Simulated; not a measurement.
# TaBr4: a trial structure relaxed, part 2 of 2

The task: take a trial cell of TaBr4 to zero force and stress.

DFT PBE, scalar-relativistic, plane waves, PAW. The steps go on from the part before.

## (5) Relaxation on the finer mesh

The end of the coarse run is made exact in the group found at a tolerance of 0.06 Å and reduced to its primitive cell.

Contents of input.yaml:

```yaml
crystal:
  lattice:
    - [5.5527999401, 0.0, 0.0]
    - [0.0, 5.5527999401, 0.0]
    - [0.0, 0.0, 5.5527999401]
  atoms:
    - { symbol: Ta, position: [0.0, 0.0, 0.0], spin: 3.46 }
    - { symbol: Br, position: [0.5, 0.5, 0.5], spin: 0.23 }
    - { symbol: Br, position: [0.0, 0.5, 0.5], spin: 0.23 }
    - { symbol: Br, position: [0.5, 0.0, 0.5], spin: 0.23 }
    - { symbol: Br, position: [0.5, 0.5, 0.0], spin: 0.23 }
basis:
  ecutwfc: 420
kpoints:
  mp_grid: { grid: [8, 8, 8] }
hamiltonian:
  xc: pbe
scf:
  occupations: { method: gaussian, width: 0.1 }
output:
  forces: true
  stress: true
  eigenvalues: true
  populations: true
  write_density: true
  write_potential: true
  elf: true
  volumetric_format: npy
magnetization:
  spin_polarized: true
relax:
  adjacent_minimum: "off"
  f_tol: 0.01
  max_steps: 80
  cell: { stress_tol: 0.05 }
```

Started as:

```bash
$ dft run input.yaml --threads 1 --pin off --max-ram 2048MiB --backend cpu --events-out ev --progress --plain --runs-dir out
```

Output:

```text
Warning: where an SCF of this run starts from atoms to list the orders of its open shells, Ta (site 0, from 0) starts with 3.00 μB on its 5d shell, in the place of the 3.46 μB that the deck gives it: its open shells can hold no more by Hund's first rule. To start from spheres of the given moment, type scf.initial_density.shell_occupations: []
Warning: RAYON_NUM_THREADS=1 ignored (pool sized by the plan → 1); use --threads N
Engine: dft, x86_64-unknown-linux-gnu
Pseudopotentials: kind: paw
Pseudopotential: Ta, paw, valence charge 13, recommended cutoff 420 eV (normal), Ta.paw
Pseudopotential: Br, paw, valence charge 7, recommended cutoff 420 eV (normal), Br.paw
Functional definition: PBE
  parameter kappa = 0.804
  parameter beta = 0.06672455060314922
  exchange = pbe_x(kappa = kappa, mu = beta*pi^2/3)
  correlation = pbe_c(beta = beta)
Crystal: 5 atoms, lattice volume = 171.213 Å³
Basis set: ecut = 420 eV, 3407 PW (Γ), exchange–correlation on 80×80×80 points (8 copies of the dense FFT grid, shifted against one another)
Bands: 28, of which v1, the nominal top of the filled ones, is band 21 counted from 1 (20 counted from 0)
Symmetry: 48 space group operations
Space group: Pm-3m (ITA 221), of the structure as read, at distance tolerance 5.6e-5 Å
Magnetic group: BNS 221.92 (UNI 1594), of the structure as read, at distance tolerance 5.6e-5 Å
k-points: 35 of 512
Non-local potential: Ta, projectors of the file, l = 0: 3, l = 1: 2, l = 2: 2, l = 3: 1
Non-local potential: Br, projectors of the file, l = 0: 2, l = 1: 2, l = 2: 2
PAW form: soft (Blöchl's): semilocal exchange-correlation on the pseudo side does not see the compensation charge
PAW one-centre angular grid: Ta, 590 points (default); XC on 64 Gauss nodes
PAW one-centre angular grid: Br, 110 points (default); XC on 64 Gauss nodes
Initial density: superposition of atomic densities (chi_scale 0.1, normalization cell, long waves kept (reshape's long-wave potential 0.03 eV rms))
Starting moments: Σ|m| = 4.38 μB on 5 of 5 sites
Initial wavefunctions: pseudopotential atomic-orbital guess
Functional: x = pbe(κ = 0.804, μ = 0.2195149727645171), c = pbe(β = 0.06672455060314922)
SCF iter   1: F=—  HF=-21058.681427 eV  |F-HF|=—  |Δ(HF+E_count)|=         —  Δρ=3.02e-2 (↑3.02e-2 ↓1.47e-2)  dr2=1.04e1  dr2_m=1.74e-1  M=4.171 μB ∫|m|=4.172 μB  β_m=0.30  ethr=3.10e-3  ⟨swp⟩=6.4  Hψ=9396  notcnv=0
Mixer restart at iter 1: flushing history
preconditioner: auto → Kerker (q_TF=auto, 2.150 Å⁻¹)  [metal: Δε(μ)=0.014 eV  Ē_g=6.882 eV  σ=0.100 eV  W_gap=0.08  n_scr=26 (ndim 8)  ℏωp=16.3 eV  f_vac=0.002  D(μ)=11.38/eV (n_scr^D=122)]
spin=Collinear: Kerker preconditioning applied to the charge; magnetization (m = ρ↑ − ρ↓) channel mixes plain (no charge-response kernel on spin).
SCF iter   2: F=—  HF=-21058.670869 eV  |F-HF|=—  |Δ(HF+E_count)|=   1.06e-2  Δρ=2.18e-2 (↑2.18e-2 ↓1.15e-2)  dr2=5.99e0  dr2_m=1.03e-1  M=4.515 μB ∫|m|=4.516 μB  β_m=0.65  ethr=3.10e-3  ⟨swp⟩=2.1  Hψ=3089  notcnv=0  defer=70
SCF iter   3: F=—  HF=-21057.547434 eV  |F-HF|=—  |Δ(HF+E_count)|=    1.12e0  Δρ=1.16e-2 (↑1.16e-2 ↓6.62e-3)  dr2=3.02e-1  dr2_m=9.12e-2  M=4.100 μB ∫|m|=4.129 μB  β_m=0.82  ethr=3.10e-3  ⟨swp⟩=3.4  Hψ=4519  notcnv=0  defer=70
SCF iter   4: F=—  HF=-21058.204230 eV  |F-HF|=—  |Δ(HF+E_count)|=   6.57e-1  Δρ=6.60e-3 (↑6.60e-3 ↓3.44e-3)  dr2=3.23e-1  dr2_m=1.47e-2  M=3.703 μB ∫|m|=3.731 μB  β_m=0.91  ethr=7.36e-4  ⟨swp⟩=2.6  Hψ=4211  notcnv=0  defer=72
SCF iter   5: F=—  HF=-21058.310099 eV  |F-HF|=—  |Δ(HF+E_count)|=   1.06e-1  Δρ=2.83e-3 (↑2.83e-3 ↓1.57e-3)  dr2=3.88e-2  dr2_m=3.05e-3  M=3.689 μB ∫|m|=3.696 μB  β_m=0.95  ethr=7.36e-4  ⟨swp⟩=2.5  Hψ=2746  notcnv=0  defer=71
SCF iter   6: F=—  HF=-21058.312856 eV  |F-HF|=—  |Δ(HF+E_count)|=         —  Δρ=2.64e-3 (↑2.64e-3 ↓7.68e-4)  dr2=4.01e-2  dr2_m=2.89e-3  M=3.760 μB ∫|m|=3.768 μB  β_m=0.95  ethr=9.47e-5  ⟨swp⟩=2.1  Hψ=3532  notcnv=0  defer=71
Mixer restart at iter 6: flushing history
SCF iter   7: F=—  HF=-21058.317652 eV  |F-HF|=—  |Δ(HF+E_count)|=   4.80e-3  Δρ=6.93e-4 (↑6.93e-4 ↓5.26e-4)  dr2=6.15e-3  dr2_m=1.99e-4  M=3.722 μB ∫|m|=3.742 μB  β_m=0.98  ethr=9.47e-5  ⟨swp⟩=2.1  Hψ=2812  notcnv=0  defer=71
SCF iter   8: F=—  HF=-21058.316750 eV  |F-HF|=—  |Δ(HF+E_count)|=   9.02e-4  Δρ=1.05e-3 (↑1.05e-3 ↓7.57e-4)  dr2=7.89e-3  dr2_m=7.16e-4  M=3.610 μB ∫|m|=3.711 μB  β_m=0.99  ethr=1.50e-5  ⟨swp⟩=1.7  Hψ=2322  notcnv=0  defer=71
SCF iter   9: F=—  HF=-21058.318762 eV  |F-HF|=—  |Δ(HF+E_count)|=   2.01e-3  Δρ=2.39e-4 (↑1.71e-4 ↓2.39e-4)  dr2=1.12e-4  dr2_m=5.98e-5  M=3.625 μB ∫|m|=3.726 μB  β_m=0.99  ethr=1.50e-5  ⟨swp⟩=1.7  Hψ=2337  notcnv=0  defer=71
SCF iter  10: F=—  HF=-21058.318777 eV  |F-HF|=—  |Δ(HF+E_count)|=   1.54e-5  Δρ=1.74e-4 (↑1.74e-4 ↓6.78e-5)  dr2=2.52e-4  dr2_m=9.82e-6  M=3.608 μB ∫|m|=3.758 μB  β_m=0.99  ethr=2.73e-7  ⟨swp⟩=2.3  Hψ=3213  notcnv=0  defer=71
SCF iter  11: F=—  HF=-21058.318795 eV  |F-HF|=—  |Δ(HF+E_count)|=   1.79e-5  Δρ=3.16e-5 (↑3.16e-5 ↓1.97e-5)  dr2=5.34e-6  dr2_m=5.90e-7  M=3.598 μB ∫|m|=3.758 μB  β_m=1.00  ethr=2.73e-7  ⟨swp⟩=2.6  Hψ=3239  notcnv=0  defer=71
SCF iter  12: F=—  HF=-21058.318760 eV  |F-HF|=—  |Δ(HF+E_count)|=   3.53e-5  Δρ=1.75e-5 (↑1.75e-5 ↓2.87e-6)  dr2=2.12e-6  dr2_m=1.16e-7  M=3.598 μB ∫|m|=3.760 μB  β_m=1.00  ethr=1.30e-8  ⟨swp⟩=2.3  Hψ=3385  notcnv=0  defer=71
SCF iter  13: F=—  HF=-21058.318760 eV  |F-HF|=—  |Δ(HF+E_count)|=   1.30e-7  Δρ=6.14e-6 (↑6.14e-6 ↓9.76e-7)  dr2=2.06e-7  dr2_m=1.62e-8  M=3.597 μB ∫|m|=3.761 μB  β_m=1.00  ethr=5.18e-9  ⟨swp⟩=1.1  Hψ=1967  notcnv=0  defer=71
SCF iter  14: F=—  HF=-21058.318760 eV  |F-HF|=—  |Δ(HF+E_count)|=   1.15e-8  Δρ=1.70e-6 (↑1.70e-6 ↓8.63e-7)  dr2=1.04e-8  dr2_m=2.00e-9  M=3.596 μB ∫|m|=3.761 μB  β_m=1.00  ethr=5.01e-10  ⟨swp⟩=1.6  Hψ=2354  notcnv=0  defer=71
SCF iter  15: F=-21058.318760 eV  HF=-21058.318760 eV  |F-HF|=1.13e-10  |Δ(HF+E_count)|=   2.28e-9  Δρ=4.52e-7 (↑4.52e-7 ↓1.85e-7)  dr2=9.57e-10  dr2_m=8.06e-11  M=3.596 μB ∫|m|=3.761 μB  ethr=2.54e-11  ⟨swp⟩=10.6  Hψ=13291  notcnv=0
SCF 1 converged in 15 iterations: F = -21058.318760 eV  dr2 = 9.57e-10
relax step   1: F+E_penalty+E_count = -21058.31875984 eV  Δ(F+E_penalty+E_count) = +0.000e0 eV  max|allowed force component| = 1.764e-29 eV/Å  Δτ_max = 0.0000 Å  P = -0.277 GPa  Ω = 171.213 Å³  (15 SCF iters, dr2 threshold 1.00e-7 eV, accepted)
[... 18 lines left out ...]
relax step   2: F+E_penalty+E_count = -21058.32034881 eV  Δ(F+E_penalty+E_count) = -1.589e-3 eV  max|allowed force component| = 4.753e-30 eV/Å  Δτ_max = 0.0000 Å  P = -0.124 GPa  Ω = 170.019 Å³  energy of the carried Pulay correction = +9.174e-5 eV  (8 SCF iters, dr2 threshold 1.91e-7 eV, accepted)
[... 14 lines left out ...]
relax step   3: F+E_penalty+E_count = -21058.32078878 eV  Δ(F+E_penalty+E_count) = -4.400e-4 eV  max|allowed force component| = 3.129e-30 eV/Å  Δτ_max = 0.0000 Å  P = +0.003 GPa  Ω = 169.058 Å³  energy of the carried Pulay correction = +1.661e-4 eV  (9 SCF iters, dr2 threshold 3.86e-8 eV, accepted)
[... 12 lines left out ...]
relax step   4: F+E_penalty+E_count = -21058.32061310 eV  Δ(F+E_penalty+E_count) = +1.757e-4 eV  max|allowed force component| = 5.943e-30 eV/Å  Δτ_max = 0.0000 Å  P = +0.003 GPa  Ω = 169.058 Å³  stress off target by 3.34e-3 GPa  SCF on the basis re-selected at this cell (its energy is not comparable with the rows above)  (7 SCF iters)
basis re-selected at this cell: Δ(F+E_penalty+E_count) = +1.757e-4 eV, ΔP = +0.000 GPa vs the last step (what re-selecting the basis moved, of the pressure what is left beyond the Pulay correction that the steps carried, after the strain that the cell walked since its last selection, with what the two solves' SCF thresholds leave and, on support functions, any second-order correction that the steps lacked; it is no measure of the basis error at this ecutwfc). This SCF's stress stands 3.34e-3 GPa from its target on what of the cell is left free (relax.cell.stress_tol is 5.00e-2 GPa) and its largest allowed force component is 5.94e-30 eV/Å (relax.f_tol is 1.00e-2 eV/Å): within both
SCF converged after 7 iterations
Magnetization: 3.6011 μB (22.3005 up, 18.6995 down)
Absolute magnetization: 3.7549 μB (∫|ρ↑−ρ↓|, with the PAW one-centre terms)
Spin contamination: 0.2110 ħ² per cell (⟨S²⟩ above its minimum at these occupations)
Per-site moments (μB) at R_I (Å): [(3.134464361732406, 1.6128268181378678), (-0.03185616897329829, 1.140440779984809), (-0.009760125651828174, 1.140440779984809), (-0.009760125651828645, 1.140440779984809), (-0.009760125651828771, 1.140440779984809)]
Free energy (F): -21058.320613 eV
Harris-Foulkes:  -21058.320613 eV  (|F-HF|=1.09e-11)
Internal energy: -21058.270010 eV  (E = F + TS)
E sigma→0 (E₀):  -21058.295312 eV
Entropy (-TS):   -0.050603 eV (-10.121 meV/atom)
Fermi energy:    4.224018 eV
--- Per-component energies (eV) ---
  E_band       = -360.960914
  E_kinetic    = 888.729118
  E_local      = -1980.361653  (includes V_loc(G=0)·N_el)
  E_nonlocal   = 295.827381
  E_hartree    = 599.131926
  E_xc         = -1265.658827
  E_vxc        = -604.685065  (∫ρ·V_xc dr)
  E_paw        = -17383.562145  (= ΣΔE_a)
  E_vpaw       = -158.734692  (= ΣTr[D̂ρ^β])
  E_aug_tail   = 0.000114  (compensation charges beyond the density's cutoff)
  E_ewald      = -2212.375925
  E_smearing   = -0.050603  (= −TS)
  E_closure    = -0.000000  (closes the sum)
  Σ components = -21058.320613   (vs F -21058.320613, Δ=0.00e0)
--- Forces (eV/Å), atoms counted from 1 ---
  atom   1  Ta    -0.00000000    -0.00000000     0.00000000
  atom   2  Br    -0.00000000     0.00000000     0.00000000
  atom   3  Br     0.00000000    -0.00000000    -0.00000000
  atom   4  Br    -0.00000000    -0.00000000     0.00000000
  atom   5  Br    -0.00000000     0.00000000     0.00000000
  max |Σ_I F_I| component: 1.50e-29 eV/Å
--- Stress (GPa, compression-positive) ---
        0.003338      -0.000000      -0.000000
       -0.000000       0.003338      -0.000000
       -0.000000      -0.000000       0.003338
  P = ⅓ Tr σ = 0.0033 GPa (0.033 kbar)
--- Band table (eV; the first three rows and the last of 70) ---
  k-point 0 ↑: bands = ["-65.1324", "-31.7615", "-31.7615", "-31.7615", "-12.5343", "-10.2502", "-10.2502", "-9.2982", "-1.8687", "-1.8687", "-1.8687", "1.9097", "1.9097", "1.9097", "2.0267", "2.0267", "2.0267", "2.4193", "3.5998", "3.5998", "4.0581", "4.0581", "4.0581", "5.7557", "5.7557", "5.7557", "9.7033", "9.7033"]
[... 3 lines left out ...]
--- Relaxed structure (3 steps of the walk, 3 accepted, 1 SCFs on fresh bases) ---
  F+E_penalty+E_count = -21058.32061310 eV   max|allowed force component| = 5.943e-30 eV/Å   (the final SCF, on the basis selected at the relaxed cell)
  cell:  # Å, volume = 169.0582 Å³
    - [5.529409842350589, 2.1024735226227324e-33, -2.246918268451775e-34]
    - [2.1024735226227324e-33, 5.529409842350589, -3.209883240645393e-35]
    - [-2.246918268451775e-34, -3.209883240645393e-35, 5.529409842350589]
  atoms:
    - { symbol: Ta, position: [1.1561314203158584e-36, 3.0709740853822384e-37, 1.3669440216898453e-47] }
    - { symbol: Br, position: [0.5, 0.5, 0.5] }
    - { symbol: Br, position: [9.754858856811933e-37, 0.5, 0.5] }
    - { symbol: Br, position: [0.5, 3.6129106895124276e-38, 0.5] }
    - { symbol: Br, position: [0.5, 0.5, 1.8064553443802093e-37] }
--- Löwdin populations: 5 sites ---
  site symbol       q [e]    m [muB]
     0     Ta     12.2663     3.6632
     1     Br      6.7453    -0.0349
     2     Br      7.2638    -0.0215
     3     Br      7.2638    -0.0215
     4     Br      7.2638    -0.0215
  spilling = 0.004803 (of n_electrons = 41.000000)
```

Run time: 98 s. Hardware: 1 thread of Intel Xeon Platinum 8259CL at 2.50GHz (Skylake/Cascade Lake), shared host; peak memory 0.65 GiB.

The steps of the relaxation:

```
step  energy from step 1 (eV/cell)  largest force component (eV/Å)  pressure (GPa)  volume (Å³)
   1                        0.0000                          0.0000           -0.28       171.21
   2                       -0.0016                          0.0000           -0.12       170.02
   3                       -0.0020                          0.0000            0.00       169.06
   4                       -0.0019                          0.0000            0.00       169.06
```

Step 1 is the start. Step 4 repeats the geometry before it on a plane-wave basis chosen anew for that cell, so its energy need not be comparable with the rows above.

|  | before | after | change |
| --- | --- | --- | --- |
| a (Å) | 5.553 | 5.529 | -0.4 % |
| b (Å) | 5.553 | 5.529 | -0.4 % |
| c (Å) | 5.553 | 5.529 | -0.4 % |
| volume (Å³/atom) | 34.24 | 33.81 | -1.3 % |
| shortest distance (Å) | 2.776 | 2.765 | -0.4 % |
| space group (0.01 Å) | Pm-3m | Pm-3m | same |

The run keeps the 48 symmetry operations of the start, so it could not have lowered the symmetry.

By site:

| atom | moment in the atom's sphere (μB) | Löwdin electrons |
| --- | --- | --- |
| Ta1 | 3.13 | 12.27 |
| Br2 | -0.03 | 6.75 |
| Br3 | -0.01 | 7.26 |
| Br4 | -0.01 | 7.26 |
| Br5 | -0.01 | 7.26 |

The Löwdin counts miss 0.20 of the 41 electrons, which the atomic orbitals do not span, so they are no charges.

Density in a lattice plane of the grid's cell (edges 5.53 and 5.53 Å, at 0.000 of the third edge), which holds Ta and Br.

Ten even steps from '0' (0.01 e/Å³) to '9' (4.28 e/Å³):
```
998520000000000000002589
975210000000000000001257
431000000000000000000013
100000000000000000000000
000000000000000000000000
000000000000100000000000
000000000112221100000000
000000001122222110000000
000000001221112210000000
000000001220002210000000
000000001221112210000000
000000001122222110000000
000000000112221100000000
000000000000100000000000
000000000000000000000000
100000000000000000000000
431000000000000000000013
975210000000000000001257
998520000000000000002589
799620000000000000002699
```
Columns run along the first of these edges and rows up along the second, over one cell in 24 and 20 even steps from the bottom left corner. Atoms in the plane (fractional): Ta at (0.00, 0.00), Br at (0.50, 0.50).

ELF in the same plane.

Ten even steps from ' ' (0.00) to '@' (0.90):
```
--++##%%##****++==..          ..==++****##%%##++
%%%%##++========::..          ..::========++##%%
%%%%**--::::::::..    ......    ..::::::::--**%%
####++--::::......::----==----::......::::--++##
##**++--::....::--++####%%####++--::....::--++**
**++==::....::==##%%@@@@@@@@@@%%##==::....::==++
----::......==##%%@@@@@@@@@@@@@@%%##==......::--
        ..--**%%@@@@@@##**##@@@@@@%%**--..      
        ..==##@@@@@@**..  ..**@@@@@@##==..      
        ..==%%@@@@%%--      --%%@@@@%%==..      
        ..==##@@@@@@**..  ..**@@@@@@##==..      
        ..--**%%@@@@@@##**##@@@@@@%%**--..      
----::......==##%%@@@@@@@@@@@@@@%%##==......::--
**++==::....::==##%%@@@@@@@@@@%%##==::....::==++
##**++--::....::--++####%%####++--::....::--++**
####++--::::......::----==----::......::::--++##
%%%%**--::::::::..    ......    ..::::::::--**%%
%%%%##++========::..          ..::========++##%%
--++##%%##****++==..          ..==++****##%%##++
  ::##@@%%####**==::          ::==**####%%@@##::
```
Columns run along the first of these edges and rows up along the second, over one cell in 24 and 20 even steps from the bottom left corner. Atoms in the plane (fractional): Ta at (0.00, 0.00), Br at (0.50, 0.50).

Both are smooth fields of the valence electrons: close to the nuclei they are not physical.

Spin density (up less down) in a lattice plane of the grid's cell (edges 5.53 and 5.53 Å, at 0.000 of the third edge), which holds Ta and Br.

Values in e/Å³, 12 rows by 12 columns:
```
0.47 0.35 0.26 0.10 0.03 0.01 0.00 0.01 0.03 0.10 0.26 0.35
0.49 0.26 0.10 0.04 0.02 0.00 0.00 0.00 0.02 0.04 0.10 0.26
0.14 0.10 0.04 0.02 0.01 0.00 0.00 0.00 0.01 0.02 0.04 0.10
0.04 0.03 0.02 0.01 0.00 0.00 0.00 0.00 0.00 0.01 0.02 0.03
0.01 0.01 0.00 0.00 0.00 0.00 0.00 0.00 0.00 0.00 0.00 0.01
0.00 0.00 0.00 0.00 0.00 0.00 0.00 0.00 0.00 0.00 0.00 0.00
0.01 0.01 0.00 0.00 0.00 0.00 0.00 0.00 0.00 0.00 0.00 0.01
0.04 0.03 0.02 0.01 0.00 0.00 0.00 0.00 0.00 0.01 0.02 0.03
0.14 0.10 0.04 0.02 0.01 0.00 0.00 0.00 0.01 0.02 0.04 0.10
0.49 0.26 0.10 0.04 0.02 0.00 0.00 0.00 0.02 0.04 0.10 0.26
0.47 0.35 0.26 0.10 0.03 0.01 0.00 0.01 0.03 0.10 0.26 0.35
0.31 0.47 0.49 0.14 0.04 0.01 0.00 0.01 0.04 0.14 0.49 0.47
```
Columns run along the first of these edges and rows up along the second, over one cell in 12 and 12 even steps from the bottom left corner. Atoms in the plane (fractional): Ta at (0.00, 0.00), Br at (0.50, 0.50).

Maxima of ELF outside the ion cores: 0.90 beside Br, off the lines to its neighbours, 0.9 Å from Br; 0.88 in the shell around Br, 0.8 Å from Br.

## (6) What came out

This closing draws on all 2 parts. Changes of volume or cell count from the first structure of part 1.

| quantity | value |
| --- | --- |
| symmetry at the end (tolerance 0.05 Å) | space group Pm-3m (No. 221) |
| conventional cell | a = 5.529 Å, b = 5.529 Å, c = 5.529 Å, α = 90.00°, β = 90.00°, γ = 90.00° |
| volume | 33.81 Å³/atom |
| energy over the elements | +1.34 eV/atom |
| gap on the mesh | none (metal) |
| total moment | 3.60 μB/cell |

What this shows: The space group Pm-3m (No. 221) is kept, and the volume per atom grows by 17.6 % from the first guess. The formation energy is positive, so the separate elements lie lower. No finished test with a distortion of lower symmetry is shown, so the end may be a saddle point. Spin-orbit coupling is left out for Ta. An odd count of electrons in a cell without spin polarisation forces a partly filled band, so those cells are metals by count; spin or a larger cell could change that. Other magnetic orders were not searched.
